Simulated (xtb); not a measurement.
# C3H6BrNSi (SMILES C=N/C(Br)=C/[SiH3]) at GFN1-xTB

Aim: an optimisation with harmonic vibrations of C3H6BrNSi. 

The calculation is run with xtb 6.7.1.

19 further runs of the same task are left out: 19 set aside as unsound or not needed.

## Step 1: The molecule

C3H6BrNSi: 12 atoms, total charge 0, spin state singlet. SMILES: `C=N/C(Br)=C/[SiH3]`. The shape is that of a GFN2-xTB optimisation. This is one conformer, not always the lowest. The run starts from this shape.

Bond lengths: C1–N2 1.259 Å, N2–C3 1.342 Å, C3–Br4 1.981 Å, C3–C5 1.332 Å, C5–Si6 1.884 Å, C1–H7 1.092 Å, C1–H8 1.079 Å, C5–H9 1.082 Å, Si6–H10 1.462 Å, Si6–H11 1.463 Å, Si6–H12 1.462 Å. Some angles: C1–N2–C3 126.3°, N2–C3–Br4 119.3°, N2–C3–C5 123.6°, Br4–C3–C5 117.1°, C3–C5–Si6 124.3°, N2–C1–H7 124.0°, N2–C1–H8 117.8°, C3–C5–H9 115.4°, Si6–C5–H9 120.3°, C5–Si6–H10 108.8°.

## Step 2: An optimisation with harmonic vibrations at GFN1-xTB

xtb.inp

```
$chrg 0
$spin 0
$end
```

geom.xyz

```xyz
12
C3H6BrNSi
C     -2.28869000     1.47844000     0.66227000
N     -1.04070000     1.37146000     0.53106000
C     -0.37524000     0.28037000     0.12126000
Br    -1.39034000    -1.35740000    -0.33856000
C      0.95025000     0.22710000     0.00105000
Si     1.90400000    -1.29356000    -0.57214000
H     -2.99594000     0.67375000     0.45171000
H     -2.67893000     2.42437000     1.00383000
H      1.47640000     1.13567000     0.26096000
H      1.47347000    -1.63756000    -1.92651000
H      3.31628000    -0.91198000    -0.55516000
H      1.64943000    -2.39068000     0.36021000
```

The run is started by

```bash
xtb geom.xyz --gfn 1 -I xtb.inp --ohess vtight -P 1 > run.log
```

What it wrote:

```text
* xtb version 6.7.1
[...]
          :  # basis functions                  48          :
[...]
          :  # electrons                        34          :
[...]
          :  Hamiltonian                  GFN1-xTB          :
[...]
          :  net charge                          0          :
          :  unpaired electrons                  0          :
[...]
   *** convergence criteria satisfied after 11 iterations ***
[...]
   *** GEOMETRY OPTIMIZATION CONVERGED AFTER 10 ITERATIONS ***
[...]
   *** convergence criteria satisfied after 3 iterations ***
[...]
         ::                     SUMMARY                     ::
         :::::::::::::::::::::::::::::::::::::::::::::::::::::
         :: total energy             -18.452280318552 Eh    ::
         :: gradient norm              0.000110306953 Eh/a0 ::
         :: HOMO-LUMO gap              2.942291884779 eV    ::
         ::.................................................::
         :: SCC energy               -18.651865747405 Eh    ::
         :: -> electrostatic           0.017533357605 Eh    ::
         :: repulsion energy           0.204993935201 Eh    ::
         :: dispersion energy         -0.005408506342 Eh    ::
         :: halogen bond corr.        -0.000000000006 Eh    ::
         :: add. restraining           0.000000000000 Eh    ::
         :: total charge               0.000000000000 e     ::
         :::::::::::::::::::::::::::::::::::::::::::::::::::::
[...]
        17        2.0000           -0.4353663             -11.8469 (HOMO)
        18                         -0.3272390              -8.9046 (LUMO)
[...]
     #   Z sym  total        # sym  WBO       # sym  WBO       # sym  WBO
 ---------------------------------------------------------------------------
     1   6 C    3.953 --     2 N    1.830     8 H    0.977     7 H    0.959
                             5 C    0.143
     2   7 N    3.143 --     1 C    1.830     3 C    1.182
     3   6 C    3.920 --     5 C    1.723     2 N    1.182     4 Br   0.866
                             6 Si   0.104
     4  35 Br   1.325 --     3 C    0.866     6 Si   0.253
     5   6 C    3.933 --     3 C    1.723     6 Si   1.019     9 H    0.944
                             1 C    0.143
     6  14 Si   4.246 --     5 C    1.019    11 H    0.940    10 H    0.937
                            12 H    0.937     4 Br   0.253     3 C    0.104
     7   1 H    1.018 --     1 C    0.959
     8   1 H    1.019 --     1 C    0.977
     9   1 H    1.001 --     5 C    0.944
[...]
 projected vibrational frequencies (cm⁻¹)
eigval :       -0.00    -0.00    -0.00     0.00     0.00     0.00
eigval :       59.58   133.54   156.35   217.11   306.39   328.62
eigval :      385.20   464.54   526.18   565.90   609.07   681.36
eigval :      764.62   802.53   810.02   893.86   914.33   946.02
eigval :     1019.58  1140.47  1174.62  1402.93  1579.15  1656.66
eigval :     2178.07  2241.80  2251.52  3001.62  3048.55  3123.23
 reduced masses (amu)
   1: 27.86   2: 39.98   3: 38.70   4: 56.61   5: 23.69   6: 44.22   7: 13.42   8: 40.50
[...]
         ::                  THERMODYNAMIC                  ::
         :::::::::::::::::::::::::::::::::::::::::::::::::::::
         :: total free energy         -18.409611422737 Eh   ::
         ::.................................................::
         :: total energy              -18.452280318552 Eh   ::
         :: zero point energy           0.076053047826 Eh   ::
         :: G(RRHO) w/o ZPVE           -0.033384152011 Eh   ::
         :: G(RRHO) contrib.            0.042668895815 Eh   ::
         :::::::::::::::::::::::::::::::::::::::::::::::::::::
[...]
          | TOTAL ENERGY              -18.452280318552 Eh   |
          | TOTAL ENTHALPY            -18.367279789180 Eh   |
          | TOTAL FREE ENERGY         -18.409611422737 Eh   |
          | GRADIENT NORM               0.000110293658 Eh/α |
[...]
```

Standard error:

```text
normal termination of xtb
```

Run time: 2 s. Hardware: 1 thread of Intel Xeon Platinum 8488C (Sapphire Rapids), shared host.

## Step 3: Results

Level: GFN1-xTB.

| quantity | value |
| --- | --- |
| total energy at the end | -18.45228 Eh |
| dipole moment | 2.85 D |
| HOMO energy | -11.85 eV |
| LUMO energy | -8.90 eV |
| HOMO–LUMO gap | 2.94 eV |
| dispersion energy | -14.20 kJ/mol |
| lowest harmonic wavenumber | 60 cm⁻¹ |
| highest harmonic wavenumber | 3123 cm⁻¹ |
| zero-point energy | 199.7 kJ/mol |

What this shows: At the final geometry: Bond lengths: C1–N2 1.269 Å, N2–C3 1.356 Å, C3–Br4 1.963 Å, C3–C5 1.342 Å, C5–Si6 1.881 Å, C1–H7 1.092 Å, C1–H8 1.083 Å, C5–H9 1.089 Å, Si6–H10 1.446 Å, Si6–H11 1.460 Å, Si6–H12 1.446 Å. Some angles: C1–N2–C3 124.3°, N2–C3–Br4 119.7°, N2–C3–C5 125.7°, Br4–C3–C5 114.6°, C3–C5–Si6 116.2°, N2–C1–H7 123.7°, N2–C1–H8 119.2°, C3–C5–H9 115.9°, Si6–C5–H9 127.8°, C5–Si6–H10 112.3°. All 30 modes are real, so the shape is a minimum at this level.
